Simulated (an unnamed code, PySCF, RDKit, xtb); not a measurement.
# Which structure has the formula CHAlS2?, part 2 of 2

Only the formula CHAlS2 is given. Aim: find the structure of lowest free energy at 400 K, then its properties.

xtb, the unnamed code and PySCF; isolated molecules. The steps go on from the part before.

**12. Density, orbitals and dipole (PBE0/def2-TZVPD)**

The input, input.yaml:

```yaml
basis:
  gaussian:
    orbitals: def2-TZVPD
crystal:
  periodic: [false, false, false]
  atoms:
    - symbol: C
      position_ang: [-1.482838, -1.001282, 1.803788]
    - symbol: Al
      position_ang: [-0.950354, 1.559494, 1.926539]
    - symbol: S
      position_ang: [-2.061251, -0.088304, 0.500213]
    - symbol: S
      position_ang: [-0.063283, -0.606240, 2.638176]
    - symbol: H
      position_ang: [-2.128047, -1.794696, 2.214537]
output:
  forces: true
  orbitals: {seedname: orbitals}
hamiltonian:
  xc: {name: PBE0}
```

Started as:

```sh
dft run input.yaml --threads 1 --pin off --max-ram 2610MiB --events-out events.jsonl --progress --plain --runs-dir runs
```

Log, shortened:

```text
Warning: RAYON_NUM_THREADS=1 ignored (pool sized by the plan → 1); use --threads N
Functional definition: PBE0
  name "PBE0"
[...]
1149 factors; their error is unknown
[...]
mean field -29310.74129867 eV, -1077.1498751923 hartree, gradient 1.5e-5 eV, S^2 0.000000; 0 other end points of the search recorded, 0 dependent functions left out
[...]
reference -29310.74133997 eV, -1077.1498767097 hartree; 26, 26 occupied and 155, 155 virtual orbitals, 1149 factors
Total energy: -29310.74133997 eV, -1077.1498767097 hartree
Atom 0 at    -1.482838    -1.001282     1.803788 Å, force    -0.018386     0.092704     0.039640 eV/Å
Atom 1 at    -0.950354     1.559494     1.926539 Å, force    -0.027270    -0.116947    -0.002847 eV/Å
Atom 2 at    -2.061251    -0.088304     0.500213 Å, force     0.283684    -0.244711     0.464022 eV/Å
Atom 3 at    -0.063283    -0.606240     2.638176 Å, force    -0.479030    -0.046991    -0.352135 eV/Å
Atom 4 at    -2.128047    -1.794696     2.214537 Å, force     0.241001     0.315945    -0.148680 eV/Å
Dipole moment:    -0.019529    -0.026436     0.011846 e Å
```

Run time: 22 s. Hardware: 1 thread of Intel Xeon at 2.50GHz (Skylake/Cascade Lake), shared host.

**13. Frequencies after a tight-binding relaxation (GFN2-xTB)**

The input, start.xyz:

```xyz
5
c893a
C     -1.482838    -1.001282     1.803788
Al    -0.950354     1.559494     1.926539
S     -2.061251    -0.088304     0.500213
S     -0.063283    -0.606240     2.638176
H     -2.128047    -1.794696     2.214537
```

Started as:

```sh
xtb start.xyz --gfn 2 --ohess tight
```

Log, shortened:

```text
* xtb version 6.7.1
[...]
          :  # basis functions                  35          :
[...]
          :  # electrons                        20          :
[...]
          :  Hamiltonian                  GFN2-xTB          :
[...]
          :  net charge                          0          :
          :  unpaired electrons                  0          :
[...]
   *** convergence criteria satisfied after 18 iterations ***
[...]
   *** GEOMETRY OPTIMIZATION CONVERGED AFTER 6 ITERATIONS ***
[...]
   *** convergence criteria satisfied after 3 iterations ***
[...]
         ::                     SUMMARY                     ::
         :::::::::::::::::::::::::::::::::::::::::::::::::::::
         :: total energy             -10.163558474506 Eh    ::
         :: gradient norm              0.000531432860 Eh/a0 ::
         :: HOMO-LUMO gap              0.812758362613 eV    ::
         ::.................................................::
         :: SCC energy               -10.224900485624 Eh    ::
         :: -> isotropic ES            0.011447725424 Eh    ::
         :: -> anisotropic ES          0.000006493408 Eh    ::
         :: -> anisotropic XC          0.003670708818 Eh    ::
         :: -> dispersion             -0.004522324421 Eh    ::
         :: repulsion energy           0.061342011118 Eh    ::
         :: add. restraining           0.000000000000 Eh    ::
         :: total charge              -0.000000000000 e     ::
         :::::::::::::::::::::::::::::::::::::::::::::::::::::
[...]
        10        2.0000           -0.3456939              -9.4068 (HOMO)
        11        0.0000           -0.3158256              -8.5941 (LUMO)
[...]
     #   Z          covCN         q      C6AA      α(0)
     1   6 C        3.206     0.058    26.123     8.324
     2  13 Al       1.962     0.346   177.333    32.200
     3  16 S        1.988    -0.230   150.881    20.674
     4  16 S        1.988    -0.230   150.881    20.674
     5   1 H        0.926     0.056     2.250     2.346
[...]
          | TOTAL ENERGY              -10.163558474512 Eh   |
          | TOTAL ENTHALPY            -10.140098430315 Eh   |
          | TOTAL FREE ENERGY         -10.174769458435 Eh   |
          | GRADIENT NORM               0.000531399796 Eh/α |
[...]
```

**14. Electronic excitations (TD-CAM-B3LYP/def2-SVPD)**

An in-house driver calls PySCF's response routines at TD-CAM-B3LYP/def2-SVPD; it has no typed input.

Log:

```text
coarse grid: 6584 points
cycle   1  E = -1077.0273665937  dE =  4.118e-01  |g| = 3.520e-01  |ddm| = 2.661e+00
cycle   2  E = -1077.0047765901  dE =  2.259e-02  |g| = 5.059e-01  |ddm| = 1.010e+00
cycle   3  E = -1077.0697354049  dE = -6.496e-02  |g| = 5.073e-02  |ddm| = 5.333e-01
cycle   4  E = -1077.0705984687  dE = -8.631e-04  |g| = 2.310e-02  |ddm| = 1.382e-01
cycle   5  E = -1077.0707912749  dE = -1.928e-04  |g| = 2.889e-03  |ddm| = 4.025e-02
cycle   6  E = -1077.0707971733  dE = -5.898e-06  |g| = 1.178e-03  |ddm| = 1.157e-02
final grid: 51968 points
cycle   7  E = -1077.1839792427  dE = -5.468e-06  |g| = 1.564e-03  |ddm| = 1.497e-02
cycle   8  E = -1077.1839788492  dE =  3.935e-07  |g| = 2.074e-03  |ddm| = 4.372e-03
cycle   9  E = -1077.1839800246  dE = -1.175e-06  |g| = 2.386e-04  |ddm| = 2.327e-03
cycle  10  E = -1077.1839800456  dE = -2.098e-08  |g| = 8.626e-05  |ddm| = 4.160e-04
cycle  11  E = -1077.1839800495  dE = -3.993e-09  |g| = 2.149e-05  |ddm| = 2.239e-04
cycle  12  E = -1077.1839800499  dE = -4.013e-10  |g| = 1.010e-05  |ddm| = 7.099e-05
converged SCF energy = -1077.1839800499

Static polarisability (au): isotropic 93.563, principal 68.852 102.695 109.142

Singlet excitations
state   eV       nm        f      main configurations
  1   2.5449    487.2   0.02766   H->L 0.94
  2   3.1836    389.4   0.00940   H-1->L 0.88, H-2->L 0.10
  3   3.9968    310.2   0.07674   H->L+1 0.98
  4   4.4235    280.3   0.00712   H-2->L 0.65, H->L+2 0.16, H-1->L+1 0.10
  5   5.0179    247.1   0.18292   H->L+3 0.89
  6   5.0500    245.5   0.05154   H-1->L+1 0.55, H->L+2 0.42
  7   5.2928    234.3   0.10244   H-3->L 0.83
  8   5.3229    232.9   0.21867   H->L+2 0.38, H-1->L+1 0.30, H-2->L 0.20

Triplet excitations (Tamm-Dancoff, eV): 1.8969 2.5477 2.6039
```

The roots found:

```csv
excited state,energy (eV),strength
1,2.545,0.0277
2,3.184,0.0094
3,3.997,0.0767
4,4.423,0.0071
5,5.018,0.1829
6,5.050,0.0515
7,5.293,0.1024
8,5.323,0.2187
```

**15. NMR shieldings (GIAO PBE0/pcSseg-1)**

An in-house driver calls PySCF's response routines at GIAO PBE0/pcSseg-1; it has no typed input.

Log:

```text
coarse grid: 6584 points
cycle   1  E = -1076.9995997687  dE =  4.087e-01  |g| = 2.463e-01  |ddm| = 2.426e+00
cycle   2  E = -1076.9840170583  dE =  1.558e-02  |g| = 3.706e-01  |ddm| = 7.841e-01
cycle   3  E = -1077.0200918390  dE = -3.607e-02  |g| = 6.495e-02  |ddm| = 3.959e-01
cycle   4  E = -1077.0212020640  dE = -1.110e-03  |g| = 3.382e-02  |ddm| = 1.271e-01
cycle   5  E = -1077.0215544756  dE = -3.524e-04  |g| = 2.386e-03  |ddm| = 4.177e-02
cycle   6  E = -1077.0215559622  dE = -1.487e-06  |g| = 1.283e-03  |ddm| = 5.650e-03
final grid: 51968 points
cycle   7  E = -1077.0496108539  dE = -4.382e-06  |g| = 7.757e-03  |ddm| = 1.914e-02
cycle   8  E = -1077.0495768092  dE =  3.404e-05  |g| = 1.369e-02  |ddm| = 1.840e-02
cycle   9  E = -1077.0496241384  dE = -4.733e-05  |g| = 1.830e-03  |ddm| = 1.325e-02
cycle  10  E = -1077.0496252001  dE = -1.062e-06  |g| = 1.186e-04  |ddm| = 2.529e-03
cycle  11  E = -1077.0496252052  dE = -5.100e-09  |g| = 4.298e-05  |ddm| = 2.591e-04
cycle  12  E = -1077.0496252058  dE = -5.641e-10  |g| = 1.282e-05  |ddm| = 7.206e-05
converged SCF energy = -1077.0496252058

GIAO shielding tensors (ppm)
atom      isotropic    diamagn.    paramagn.     s11        s22        s33       span
  0 C      -49.378     260.116    -309.494   -184.947   -109.079    145.893    330.840
  1 Al     521.746     788.914    -267.169    364.975    518.187    682.076    317.101
  2 S     -123.487    1057.469   -1180.956   -734.660   -205.583    569.783   1304.443
  3 S     -123.472    1057.021   -1180.493   -734.655   -205.573    569.812   1304.467
  4 H       21.558      27.235      -5.677     17.621     21.643     25.412      7.791
```

Isotropic shieldings (absolute, not shifts):

```csv
atoms,shielding (ppm)
C1,-49.4
Al2,521.7
S3,-123.5
S4,-123.5
H5,21.56
```

**16. The cation at the same geometry (PBE0/def2-TZVPD)**

The input, input.yaml:

```yaml
crystal:
  periodic: [false, false, false]
  atoms:
    - {symbol: C, position_ang: [-1.482838, -1.001282, 1.803788]}
    - {symbol: Al, position_ang: [-0.950354, 1.559494, 1.926539]}
    - {symbol: S, position_ang: [-2.061251, -0.088304, 0.500213]}
    - {symbol: S, position_ang: [-0.063283, -0.606240, 2.638176]}
    - {symbol: H, position_ang: [-2.128047, -1.794696, 2.214537]}
basis:
  gaussian: {orbitals: def2-TZVPD}
total_charge: 1
magnetization: {spin_polarized: true, initial_magnetization: 1}
hamiltonian: {xc: pbe0}
```

Started as:

```sh
dft run input.yaml --threads 1 --pin off --max-ram 2610MiB --events-out events.jsonl --progress --plain --runs-dir runs
```

Log:

```text
Warning: RAYON_NUM_THREADS=1 ignored (pool sized by the plan → 1); use --threads N
[... 2 set-up lines as earlier in the session ...]
  parameter a = 0.25
  parameter kappa = 0.804
  parameter beta = 0.06672455060314922
  exchange = (1 - a)*pbe_x(kappa = kappa, mu = beta*pi^2/3) + a*exact_x
  correlation = pbe_c(beta = beta)
1149 factors; their error is unknown
mean field evaluation 1: about -29283.2617 eV, gradient 5.5e1 eV
mean field evaluation 2: about -29149.8954 eV, gradient 1.4e2 eV
mean field evaluation 4: about -29301.1283 eV, gradient 1.5e1 eV
mean field evaluation 8: about -29302.6479 eV, gradient 1.2e-1 eV
mean field evaluation 16: about -29302.7130 eV, gradient 2.7e-3 eV
mean field -29302.71300361 eV, -1076.8548407903 hartree, gradient 5.3e-5 eV, S^2 0.757764; 1 other end points of the search recorded, 0 dependent functions left out
reference -29302.71303842 eV, -1076.8548420696 hartree; 26, 25 occupied and 155, 156 virtual orbitals, 1149 factors
Total energy: -29302.71303842 eV, -1076.8548420696 hartree
```

Wall time 40 s (1 thread of Intel Xeon at 2.50GHz (Skylake/Cascade Lake), shared host); peak memory 0.54 GiB.

Difference from the parent: 8.03 eV.

**17. The anion at the same geometry (PBE0/def2-TZVPD)**

input.yaml, as its differences from that of step 16:

```diff
@@ -9,5 +9,11 @@
 basis:
-  gaussian: {orbitals: def2-TZVPD}
-total_charge: 1
-magnetization: {spin_polarized: true, initial_magnetization: 1}
-hamiltonian: {xc: pbe0}
+  gaussian:
+    orbitals: def2-TZVPD
+total_charge: -1
+magnetization:
+  spin_polarized: true
+  initial_magnetization: 1
+hamiltonian:
+  xc: {name: PBE0}
+scf:
+  lower_state_search: "off"
```

Started as:

```sh
dft run input.yaml --threads 1 --pin off --max-ram 2610MiB --events-out events.jsonl --progress --plain --runs-dir runs
```

Log, shortened:

```text
Warning: RAYON_NUM_THREADS=1 ignored (pool sized by the plan → 1); use --threads N
[... 2 set-up lines as earlier in the session ...]
[...]
1149 factors; their error is unknown
[...]
mean field -29311.82923572 eV, -1077.1898561411 hartree, gradient 1.5e-6 eV, S^2 0.764209; 0 other end points of the search recorded, 0 dependent functions left out
reference -29311.82927467 eV, -1077.1898575727 hartree; 27, 26 occupied and 154, 155 virtual orbitals, 1149 factors
Total energy: -29311.82927467 eV, -1077.1898575727 hartree
Checks for a lower state left out: stability, starts, cluster_reference, orbital_swaps, neighbouring_geometries, increment
```

It took 24 s on 1 thread of Intel Xeon at 2.50GHz (Skylake/Cascade Lake), shared host; peak memory 0.47 GiB.

Parent less the species with the added electron: 1.09 eV.

**18. The triplet at the same geometry (PBE0/def2-TZVPD)**

input.yaml, as its differences from that of step 17:

```diff
@@ -11,9 +11,6 @@
     orbitals: def2-TZVPD
-total_charge: -1
 magnetization:
   spin_polarized: true
-  initial_magnetization: 1
+  initial_magnetization: 2
 hamiltonian:
   xc: {name: PBE0}
-scf:
-  lower_state_search: "off"
```

Started as:

```sh
dft run input.yaml --threads 1 --pin off --max-ram 2610MiB --events-out events.jsonl --progress --plain --runs-dir runs
```

Log, shortened:

```text
Warning: RAYON_NUM_THREADS=1 ignored (pool sized by the plan → 1); use --threads N
[... 7 set-up lines as earlier in the session ...]
1149 factors; their error is unknown
mean field evaluation 1: about -29302.1928 eV, gradient 3.4e1 eV
mean field evaluation 2: about -29262.5583 eV, gradient 7.9e1 eV
mean field evaluation 4: about -29308.4819 eV, gradient 8.6e0 eV
mean field evaluation 8: about -29308.9344 eV, gradient 7.9e-2 eV
mean field evaluation 16: about -29309.0022 eV, gradient 2.0e-3 eV
mean field evaluation 32: about -29308.8086 eV, gradient 1.3e0 eV
mean field -29309.00217047 eV, -1077.0859634096 hartree, gradient 2.2e-5 eV, S^2 2.012658; 3 other end points of the search recorded, 0 dependent functions left out
reference -29309.00221331 eV, -1077.0859649841 hartree; 27, 25 occupied and 154, 156 virtual orbitals, 1149 factors
Total energy: -29309.00221331 eV, -1077.0859649841 hartree
```

Wall time 48 s (1 thread of Intel Xeon at 2.50GHz (Skylake/Cascade Lake), shared host); peak memory 0.53 GiB.

It lies 1.74 eV above the singlet.

**19. Stability of the closed-shell solution (PBE0/def2-SVP)**

start.xyz, as its differences from that of step 13:

```diff
@@ -1,3 +1,3 @@
 5
-c893a
+CHAlS2
 C     -1.482838    -1.001282     1.803788
```

The input, run.py:

```python
from pyscf import gto, dft

molecule = gto.M(
    atom='start.xyz',
    basis='def2-svp',
    max_memory=1860,
    verbose=3,
    charge=0,
)

mf = dft.RKS(molecule)
mf.xc = 'pbe0'
mf = mf.density_fit(auxbasis='def2-universal-jkfit')
mf.grids.level = 3
mf.max_cycle = 100
mf.kernel()
if not mf.converged:
    mf = mf.newton().run(mf.mo_coeff, mf.mo_occ)

energy = mf.e_tot
print(f'total energy: {energy:.8f} hartree')
mo_i, mo_e, stable_i, stable_e = mf.stability(internal=True, external=True, return_status=True)
print('stable: internal', stable_i, 'external', stable_e)
```

Started as:

```sh
OMP_NUM_THREADS=1 python run.py
```

Log:

```text
converged SCF energy = -1076.74471568954
total energy: -1076.74471569 hartree
<class 'pyscf.df.df_jk.DFRKS'> wavefunction is stable in the internal stability analysis
<class 'pyscf.df.df_jk.DFRKS'> wavefunction is stable in the real -> complex stability analysis
<class 'pyscf.df.df_jk.DFRKS'> wavefunction is stable in the RHF/RKS -> UHF/UKS stability analysis
stable: internal True external True
```

**20. What came out**

This closing draws on all 2 parts.

| quantity | value |
| --- | --- |
| lowest structure found | [CH]1[S][Al][S]1 ‡, singlet, Cs |
| next finalist | [S][Al]1[CH][S]1 ‡, singlet, 10.6 kcal/mol higher in G |
| share at equilibrium, among the finalists | 100.0 % |
| funnel | 43 starts, 26 minima at GFN2-xTB, 18 screening runs, 3 relaxed, 3 ranked |
| harmonic wavenumbers, lowest and highest (r2SCAN-D4/def2-SVP) | 219 and 3110 cm⁻¹ |
| rotational constants, same geometry | 0.178, 0.1161, 0.07246 cm⁻¹ |
| dipole moment (PBE0/def2-TZVPD) | 0.17 D |
| HOMO energy (PBE0/def2-TZVPD) | -6.19 eV |
| LUMO energy (PBE0/def2-TZVPD) | -2.71 eV |
| HOMO–LUMO gap (PBE0/def2-TZVPD) | 3.48 eV |
| lowest excitation (TD-CAM-B3LYP/def2-SVPD) | 2.54 eV (f = 0.028) |
| strongest of the states computed, same level | 5.32 eV (f = 0.219) |
| lowest triplet excitation, same level, Tamm-Dancoff | 1.90 eV |
| vertical ionisation energy | 8.03 eV |
| vertical electron affinity | 1.09 eV |
| vertical triplet less singlet | +1.74 eV |

What this shows: `[CH]1[S][Al][S]1` ‡ comes out lowest. Among the finalists first place is clear (10.6 kcal/mol); structures outside the list aren't covered. r2SCAN-D4/def2-SVP, relaxed, HF/def2-TZVP and MP2/def2-TZVP already put its bonding pattern lowest among the structures in one piece. A large T1 diagnostic among the finalists warns that one reference determinant may not suffice. It concerns: the winner; the finalist [S][Al]1[CH][S]1 ‡ (singlet). The search is not exhaustive (a finite list of starts, one conformer a finalist), so a lower isomer can't be ruled out.

‡ marks the bonded skeleton alone, with all bonds drawn single: no Lewis structure was assigned that passes a check against the bond lengths.
